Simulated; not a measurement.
# CsC16: a closer look at a trial structure, part 2 of 3

This session takes a relaxed cell of CsC16 and sets out to see whether it has a gap, which orbitals make up the states near it and how charge is shared and see how the gap depends on the functional.

DFT PBE+D3(BJ), scalar-relativistic, plane waves, PAW. Earlier steps stand in the parts before.

### Step 5. The same geometry with r2SCAN

File input.yaml:

```yaml
crystal:
  lattice:
    - [4.9441274172, 0.0, 0.0]
    - [-2.4720637086, 4.2817399429, 0.0]
    - [0.0, 0.0, 9.4737284789]
  atoms:
    - { symbol: Cs, position: [0.0, 0.0, 0.0] }
    - { symbol: C, position: [0.3332596186, 0.1666298093, 0.6818953553] }
    - { symbol: C, position: [0.3333333333, 0.6666666667, 0.683628452] }
    - { symbol: C, position: [0.8333701907, 0.1666298093, 0.6818953553] }
    - { symbol: C, position: [0.8333701907, 0.6667403814, 0.6818953553] }
    - { symbol: C, position: [0.1666298093, 0.3332596186, 0.6818953553] }
    - { symbol: C, position: [0.1666298093, 0.8333701907, 0.6818953553] }
    - { symbol: C, position: [0.6666666667, 0.3333333333, 0.683628452] }
    - { symbol: C, position: [0.6667403814, 0.8333701907, 0.6818953553] }
    - { symbol: C, position: [0.3332596186, 0.1666298093, 0.3181046447] }
    - { symbol: C, position: [0.3333333333, 0.6666666667, 0.316371548] }
    - { symbol: C, position: [0.8333701907, 0.1666298093, 0.3181046447] }
    - { symbol: C, position: [0.8333701907, 0.6667403814, 0.3181046447] }
    - { symbol: C, position: [0.1666298093, 0.3332596186, 0.3181046447] }
    - { symbol: C, position: [0.1666298093, 0.8333701907, 0.3181046447] }
    - { symbol: C, position: [0.6666666667, 0.3333333333, 0.316371548] }
    - { symbol: C, position: [0.6667403814, 0.8333701907, 0.3181046447] }
basis:
  ecutwfc: 500
kpoints:
  mp_grid: { grid: [12, 12, 4] }
  band_path:
    path:
      - [[0.0, 0.0, 0.0], [0.5, 0.0, 0.0], [0.33333333, 0.33333333, 0.0], [0.0, 0.0, 0.0], [0.0, 0.0, 0.5], [0.5, 0.0, 0.5], [0.33333333, 0.33333333, 0.5], [0.0, 0.0, 0.5]]
      - [[0.5, 0.0, 0.5], [0.5, 0.0, 0.0]]
      - [[0.33333333, 0.33333333, 0.5], [0.33333333, 0.33333333, 0.0]]
    npoints: 10
hamiltonian:
  xc: r2scan
scf:
  occupations: { method: gaussian, width: 0.1 }
  n_extra_bands: 42
output:
  forces: true
  stress: true
  eigenvalues: true
  populations: true
  dos: { projected: true, de: 0.02, nscf_kmesh: { grid: [15, 15, 5] } }
  bader: false
  write_density: true
  write_potential: true
  elf: true
  volumetric_format: npy
```

Launch:

```bash
$ dft run input.yaml --threads 1 --pin off --max-ram 2560MiB --backend cpu --events-out ev --progress --plain --runs-dir out
```

Output:

```text
Warning: RAYON_NUM_THREADS=1 ignored (pool sized by the plan → 1); use --threads N
scf.n_extra_bands = 42 over 37 filled bands (N_el = 73.0): the run solves 79 bands
Engine: dft, aarch64-unknown-linux-gnu
Pseudopotentials: kind: paw
Pseudopotential: Cs, paw, valence charge 9, recommended cutoff 500 eV (meta_gga), Cs.paw
Pseudopotential: C, paw, valence charge 4, recommended cutoff 500 eV (meta_gga), C.paw
Functional definition: r2SCAN
  parameter k0 = 0.174
  parameter k1 = 0.065
  parameter a1 = 4.9479
  exchange = r2scan_x(k0 = k0, k1 = k1, a1 = a1)
  correlation = r2scan_c
Crystal: 17 atoms, lattice volume = 200.554 Å³
Basis set: ecut = 500 eV, 5033 PW (Γ), exchange–correlation on 160×160×288 points (64 copies of the dense FFT grid, shifted against one another)
Bands: 79, of which v1, the nominal top of the filled ones, is band 37 counted from 1 (36 counted from 0)
Symmetry: 24 space group operations
Space group: P6/mmm (ITA 191), of the structure as read, at distance tolerance 5.9e-5 Å
k-points: 57 of 576
Non-local potential: Cs, projectors of the file, l = 0: 3, l = 1: 2, l = 2: 2, l = 3: 2
Non-local potential: C, projectors of the file, l = 0: 2, l = 1: 2, l = 2: 1
PAW form: soft (Blöchl's): semilocal exchange-correlation on the pseudo side does not see the compensation charge
PAW frozen core: Cs, regenerated for the run's functional (the file was generated under x = pbe(κ = 0.804, μ = 0.2195149727645171), c = pbe(β = 0.06672455060314922))
PAW frozen core: C, regenerated for the run's functional (the file was generated under x = pbe(κ = 0.804, μ = 0.2195149727645171), c = pbe(β = 0.06672455060314922))
PAW one-centre angular grid: Cs, 302 points (default); XC on 160 Gauss nodes
PAW one-centre angular grid: C, 302 points (default); XC on 239 of its mesh's 2573 points in the sphere
Initial density: superposition of atomic densities (neutral atoms: chi_scale 0, normalization atom), corrected by the library's trained network
Initial wavefunctions: pseudopotential atomic-orbital guess
Functional: x = r2scan, c = r2scan; τ floored in thin density (d = 2e-4 eV/Å³)
SCF iter   1: F=—  HF=-9713.073460 eV  |F-HF|=—  |Δ(HF+E_count)|=         —  Δρ=6.92e-3  dr2=2.04e-1  dr2_τ=3.26e0  ethr=1.77e-3  ⟨swp⟩=5.9  Hψ=21555  notcnv=0  defer=936
preconditioner: auto → LDOS  [metal: Δε(μ)=0.042 eV  Ē_g=18.698 eV  σ=0.100 eV  W_gap=0.23  n_scr=36 (ndim 8)  ℏωp=22.1 eV  f_vac=0.118  D(μ)=2.99/eV (n_scr^D=22)  β→1.0]
SCF iter   2: F=—  HF=-9713.339141 eV  |F-HF|=—  |Δ(HF+E_count)|=   2.66e-1  Δρ=2.30e-3  dr2=1.33e-2  dr2_τ=1.00e-3  ethr=2.80e-4  ⟨swp⟩=2.0  Hψ=7632  notcnv=0  defer=2005
SCF iter   3: F=—  HF=-9713.340718 eV  |F-HF|=—  |Δ(HF+E_count)|=   1.58e-3  Δρ=7.36e-4  dr2=4.60e-3  dr2_τ=8.33e-5  ethr=1.82e-5  ⟨swp⟩=2.0  Hψ=4921  notcnv=0  defer=2005
SCF iter   4: F=—  HF=-9713.340315 eV  |F-HF|=—  |Δ(HF+E_count)|=   4.03e-4  Δρ=1.72e-4  dr2=2.28e-4  dr2_τ=3.05e-6  ethr=6.30e-6  ⟨swp⟩=2.0  Hψ=3551  notcnv=0  defer=2005
SCF iter   5: F=—  HF=-9713.340310 eV  |F-HF|=—  |Δ(HF+E_count)|=   4.85e-6  Δρ=4.96e-5  dr2=1.27e-5  dr2_τ=3.64e-7  ethr=3.12e-7  ⟨swp⟩=2.0  Hψ=4591  notcnv=0  defer=2005
SCF iter   6: F=—  HF=-9713.340500 eV  |F-HF|=—  |Δ(HF+E_count)|=   1.90e-4  Δρ=7.94e-6  dr2=2.63e-7  dr2_τ=9.95e-9  ethr=1.74e-8  ⟨swp⟩=2.0  Hψ=5098  notcnv=0  defer=2005
SCF iter   7: F=-9713.340500 eV  HF=-9713.340500 eV  |F-HF|=9.22e-10  |Δ(HF+E_count)|=   1.95e-8  Δρ=1.94e-6  dr2=7.54e-9  dr2_τ=9.34e-10  ethr=1.37e-10  ⟨swp⟩=23.1  Hψ=43484  notcnv=0
SCF 1 converged in 7 iterations: F = -9713.340500 eV  dr2 = 7.54e-9
NSCF: frozen V_eff on 93 k-points
NSCF: frozen V_eff on 81 k-points
SCF converged after 7 iterations
Free energy (F): -9713.340500 eV
Harris-Foulkes:  -9713.340500 eV  (|F-HF|=9.22e-10)
Internal energy: -9713.323110 eV  (E = F + TS)
E sigma→0 (E₀):  -9713.331805 eV
Entropy (-TS):   -0.017390 eV (-1.023 meV/atom)
Fermi energy:    7.505149 eV
--- Per-component energies (eV) ---
  E_band       = -248.527469
  E_kinetic    = 1596.913339
  E_local      = -4289.401571  (includes V_loc(G=0)·N_el)
  E_nonlocal   = 458.077338
  E_hartree    = 1616.870076
  E_xc         = -919.265634
  E_vxc        = -1185.901120  (∫ρ·V_xc dr)
  E_paw        = -6706.773822  (= ΣΔE_a)
  E_vpaw       = -127.108874  (= ΣTr[D̂ρ^β])
  E_aug_tail   = 0.000082  (compensation charges beyond the density's cutoff)
  E_vtau       = 65.157603  (kinetic-family band-sum trace: ∫τ·v_τ [+ j·A + Jᵃ·Aᵃ] dr)
  E_ewald      = -1469.396418
  E_core_change = -0.346501  (= ΣΔE_core)
  E_smearing   = -0.017390  (= −TS)
  E_closure    = 0.000000  (closes the sum)
  Σ components = -9713.340500   (vs F -9713.340500, Δ=0.00e0)
--- Forces (eV/Å), atoms counted from 1 ---
  atom   1  Cs     0.00000000     0.00000000     0.00000000
  atom   2  C     -0.01356561    -0.00783211    -0.00236159
  atom   3  C     -0.00000000     0.00000000     0.02672751
  atom   4  C      0.01356561    -0.00783211    -0.00236159
  atom   5  C      0.00000000     0.01566422    -0.00236159
  atom   6  C      0.00000000    -0.01566422    -0.00236159
  atom   7  C     -0.01356561     0.00783211    -0.00236159
  atom   8  C      0.00000000    -0.00000000     0.02672751
  atom   9  C      0.01356561     0.00783211    -0.00236159
  atom  10  C     -0.01356561    -0.00783211     0.00236159
  atom  11  C      0.00000000     0.00000000    -0.02672751
  atom  12  C      0.01356561    -0.00783211     0.00236159
  atom  13  C     -0.00000000     0.01566422     0.00236159
  atom  14  C      0.00000000    -0.01566422     0.00236159
  atom  15  C     -0.01356561     0.00783211     0.00236159
  atom  16  C      0.00000000    -0.00000000    -0.02672751
  atom  17  C      0.01356561     0.00783211     0.00236159
  max |Σ_I F_I| component: 1.04e-16 eV/Å
--- Stress (GPa, compression-positive) ---
       -2.192017       0.000000       0.000000
        0.000000      -2.192017       0.000000
        0.000000       0.000000       0.455620
  P = ⅓ Tr σ = -1.3095 GPa (-13.095 kbar)
--- Band table (eV; the first three rows and the last of 57) ---
  k-point 0: bands = ["-17.0355", "-14.1603", "-14.0720", "-8.7394", "-8.7394", "-8.6818", "-8.6482", "-8.6482", "-8.5968", "-7.4395", "-7.4025", "-7.4025", "-7.4023", "-7.3307", "-7.3307", "-3.6490", "-3.4590", "-3.4590", "-2.0086", "-0.6681", "-0.1806", "-0.1726", "-0.1726", "-0.1584", "-0.1520", "-0.1520", "3.3797", "3.3797", "3.3940", "3.3940", "3.6659", "3.6659", "3.6962", "4.1223", "4.1223", "4.3121", "7.0173", "7.6252", "7.6252", "8.1834", "8.5366", "8.5366", "8.6288", "10.9509", "10.9509", "11.8185", "12.8910", "12.9930", "12.9930", "13.6975", "13.9935", "14.0371", "14.0371", "14.1869", "14.1962", "14.1962", "15.2112", "15.2112", "15.2582", "15.2582", "15.4575", "17.1886", "17.1886", "17.8883", "17.8883", "18.6582", "18.7785", "19.1475", "19.2203", "19.2242", "19.3217", "19.3217", "19.3547", "19.4937", "19.7407", "19.7883", "20.2357", "20.2357", "20.9818"]
  k-point 1: bands = ["-17.0354", "-14.1741", "-14.0578", "-8.7369", "-8.7369", "-8.6817", "-8.6509", "-8.6509", "-8.5970", "-7.4594", "-7.4023", "-7.4023", "-7.3817", "-7.3308", "-7.3308", "-3.7069", "-3.4579", "-3.4579", "-1.7957", "-0.8457", "-0.1805", "-0.1731", "-0.1731", "-0.1584", "-0.1516", "-0.1516", "3.3797", "3.3797", "3.3940", "3.3940", "3.5840", "3.5840", "3.7039", "4.2165", "4.2165", "4.3020", "7.1236", "7.6886", "7.6886", "8.0766", "8.4178", "8.4178", "8.6858", "11.0511", "11.0511", "11.6352", "12.8929", "12.8929", "13.0973", "13.7561", "14.0331", "14.0331", "14.0392", "14.1485", "14.1966", "14.1966", "15.2135", "15.2135", "15.2559", "15.2559", "15.3658", "16.9642", "16.9642", "18.2985", "18.3033", "18.3033", "18.7101", "18.7793", "19.0605", "19.2246", "19.4872", "19.5692", "19.5692", "19.7252", "19.7411", "20.2461", "20.2461", "20.8493", "20.9906"]
  k-point 2: bands = ["-17.0353", "-14.1852", "-14.0464", "-8.7342", "-8.7342", "-8.6816", "-8.6537", "-8.6537", "-8.5971", "-7.4719", "-7.4021", "-7.4021", "-7.3685", "-7.3310", "-7.3310", "-3.7587", "-3.4568", "-3.4568", "-1.4270", "-1.1848", "-0.1805", "-0.1735", "-0.1735", "-0.1584", "-0.1511", "-0.1511", "3.3797", "3.3797", "3.3940", "3.3940", "3.5213", "3.5213", "3.7119", "4.2915", "4.2915", "4.2917", "7.2813", "7.7757", "7.7757", "7.8711", "8.2795", "8.2795", "8.8200", "11.1488", "11.1488", "11.3919", "12.7986", "12.7986", "13.4067", "13.8185", "14.0000", "14.0285", "14.0285", "14.1972", "14.1972", "14.2673", "15.0791", "15.2157", "15.2157", "15.2535", "15.2535", "16.7702", "16.7702", "17.9018", "18.7046", "18.7709", "18.9011", "18.9011", "19.2115", "19.2273", "19.4858", "19.7415", "19.7889", "19.7889", "19.9878", "20.3971", "20.3971", "20.4179", "20.4179"]
  k-point 56: bands = ["-17.0119", "-12.1731", "-12.1045", "-12.1045", "-12.0369", "-12.0048", "-12.0048", "-6.9063", "-6.9063", "-6.8374", "-6.8374", "-4.4911", "-4.4027", "-3.6598", "-3.6598", "-3.4967", "-1.7238", "-1.7238", "-1.6910", "-1.6786", "-1.6786", "-1.6490", "-0.1780", "-0.1696", "-0.1696", "-0.1484", "-0.1370", "-0.1370", "0.4115", "0.4115", "0.8329", "1.1410", "1.2828", "1.2828", "6.1060", "6.1060", "6.6927", "6.6927", "9.9684", "9.9684", "11.0277", "11.0277", "11.9517", "13.0093", "13.0093", "13.0630", "13.2849", "13.2849", "13.4688", "13.7288", "14.4988", "14.8619", "14.8619", "15.6853", "15.6853", "16.1076", "16.8731", "16.8909", "16.9232", "16.9232", "16.9953", "16.9953", "17.3397", "17.3397", "17.9473", "18.3539", "18.3539", "18.3873", "18.4039", "18.4039", "18.4426", "18.4785", "18.5885", "18.5885", "19.2046", "19.6991", "19.8130", "20.5115", "20.5115"]
--- Löwdin populations: 17 sites ---
  site symbol       q [e]
     0     Cs      8.1469
     1      C      4.0169
     2      C      4.0101
     3      C      4.0169
     4      C      4.0169
     5      C      4.0169
     6      C      4.0169
     7      C      4.0101
     8      C      4.0169
     9      C      4.0169
    10      C      4.0101
    11      C      4.0169
    12      C      4.0169
    13      C      4.0169
    14      C      4.0169
    15      C      4.0101
    16      C      4.0169
  spilling = 0.008356 (of n_electrons = 73.000000)
```

Wall time 4.3 min (1 thread of Arm Neoverse V2, shared host); peak memory 1.7 GiB.

By site:

| atom | Löwdin electrons |
| --- | --- |
| Cs1 | 8.15 |
| C2 | 4.02 |
| C3 | 4.01 |
| C4 | 4.02 |
| C5 | 4.02 |
| C6 | 4.02 |
| C7 | 4.02 |
| C8 | 4.01 |
| C9 | 4.02 |
| C10 | 4.02 |
| C11 | 4.01 |
| C12 | 4.02 |
| C13 | 4.02 |
| C14 | 4.02 |
| C15 | 4.02 |
| C16 | 4.01 |
| C17 | 4.02 |

The Löwdin counts miss 0.61 of the 73 electrons, which the atomic orbitals do not span, so they are no charges.

From bands.tsv, the levels nearest the Fermi level at the path's corners, in eV from the Fermi level:

| point | band 34 | band 35 | band 36 | band 37 | band 38 | band 39 | band 40 | band 41 |
| --- | --- | --- | --- | --- | --- | --- | --- | --- |
| Γ | -3.38 | -3.38 | -3.19 | -0.49 | 0.12 | 0.12 | 0.68 | 1.03 |
| M | -4.26 | -3.75 | -3.53 | 1.31 | 1.59 | 1.62 | 2.05 | 2.17 |
| K | -5.88 | -1.37 | -1.37 | -0.84 | -0.84 | 2.31 | 2.31 | 3.99 |
| Γ | -3.38 | -3.38 | -3.19 | -0.49 | 0.12 | 0.12 | 0.68 | 1.03 |
| A | -3.21 | -3.21 | -3.21 | -0.22 | 0.27 | 0.27 | 0.37 | 0.77 |
| L | -4.21 | -3.67 | -3.57 | 1.42 | 1.57 | 1.65 | 2.08 | 2.10 |
| H | -6.22 | -1.40 | -1.40 | -0.81 | -0.81 | 2.46 | 2.46 | 3.52 |
| A | -3.21 | -3.21 | -3.21 | -0.22 | 0.27 | 0.27 | 0.37 | 0.77 |
| L | -4.21 | -3.67 | -3.57 | 1.42 | 1.57 | 1.65 | 2.08 | 2.10 |
| M | -4.26 | -3.75 | -3.53 | 1.31 | 1.59 | 1.62 | 2.05 | 2.17 |
| H | -6.22 | -1.40 | -1.40 | -0.81 | -0.81 | 2.46 | 2.46 | 3.52 |
| K | -5.88 | -1.37 | -1.37 | -0.84 | -0.84 | 2.31 | 2.31 | 3.99 |

States per cell in windows of 1 eV, from dos.tsv and pdos.tsv (zero at the Fermi level):

```
from  to  total  C 2p
  -8  -7   7.12  6.76
  -7  -6   5.17  4.97
  -6  -5   4.59  4.48
  -5  -4   4.28  4.22
  -4  -3   2.91  2.88
  -3  -2   1.28  1.26
  -2  -1   0.31  0.31
  -1   0   1.02  0.84
   0   1   3.10  2.44
   1   2   3.71  2.22
   2   3   3.51  1.71
   3   4   4.19  1.53
   4   5   4.20  1.29
   5   6   4.31  1.17
```

A further 46 or so states lie below the table's range.

Density in a lattice plane of the grid's cell (edges 4.94 and 4.94 Å, at 0.316 of the third edge), which holds C.

Ten even steps from '0' (0.14 e/Å³) to '9' (2.05 e/Å³):
```
002479963100002479963100
124689863211124689863211
457888864323457888864323
799989976556799989976556
998889998889998889998889
765567998898765567998998
332346888875432346888875
111235899642111235899642
000136997420000136997420
001258985210001258985210
002479963100002479963100
124699853211124699853211
357888864323457888864323
789989976556789889976556
998889998889998889998889
765567998999765567998999
432346888875432346888875
111236898642111236898642
000136997420000136997420
000258985210001258985200
```
Columns run along the first of these edges and rows up along the second, over one cell in 24 and 20 even steps from the bottom left corner. Atoms in the plane (fractional): C at (0.33, 0.17), C at (0.33, 0.67), C at (0.83, 0.17), C at (0.83, 0.67), C at (0.17, 0.33), C at (0.17, 0.83), C at (0.67, 0.33), C at (0.67, 0.83).

ELF in the same plane.

Ten even steps from ' ' (0.03) to '@' (0.93):
```
  ..==**%%%%%%%%**--..    ..==**%%%%%%%%**--..  
--==++++====++**++==::::--==++++====++**++==::::
####**::  ..==####**++++####++::  ..==####**==++
@@@@**..  ==%%@@%%****%%@@@@++....++%%@@%%****%%
@@@@**--++@@@@%%**==**@@@@@@**==**@@@@@@**--**@@
@@%%****%%@@%%++....++@@@@%%****%%@@%%==....**@@
##++==**####==..  ::++####++++**####==..  ::**##
--::::==++++==--==++++==--::::==++++==--==++++==
    ..--**%%%%%%%%**==..    ..--**%%%%%%%%**==..
    ::++%%@@@@@@%%++::      ::++%%@@@@@@%%++::  
  ..==**%%%%%%%%**--..    ..==**%%%%%%%%**--..  
--==++++==--==++++==::::--==++++==--==++++==::::
####**::  ..==####**++++####++::  ..==####**==++
@@@@**....==%%@@%%****%%@@@@++....++%%@@%%****%%
@@@@**--**@@@@@@**==**@@@@@@**==**%%@@@@++--**@@
@@%%****%%@@%%++....++@@@@%%****%%@@%%==  ..**@@
##++==**####==..  ::++####++++**####==..  ::**##
--::::==++**++====++++==--::::==++**++====++++==
    ..--**%%%%%%%%**==..    ..--**%%%%%%%%**==..
    ..++%%@@@@@@%%++::      ::++%%@@@@@@%%++..  
```
Columns run along the first of these edges and rows up along the second, over one cell in 24 and 20 even steps from the bottom left corner. Atoms in the plane (fractional): C at (0.33, 0.17), C at (0.33, 0.67), C at (0.83, 0.17), C at (0.83, 0.67), C at (0.17, 0.33), C at (0.17, 0.83), C at (0.67, 0.33), C at (0.67, 0.83).

Both are smooth fields of the valence electrons: close to the nuclei they are not physical.

The highest ELF values outside the cores: 0.94 on the C–C line, 0.6 Å from C.

[end of part 2 of 3]
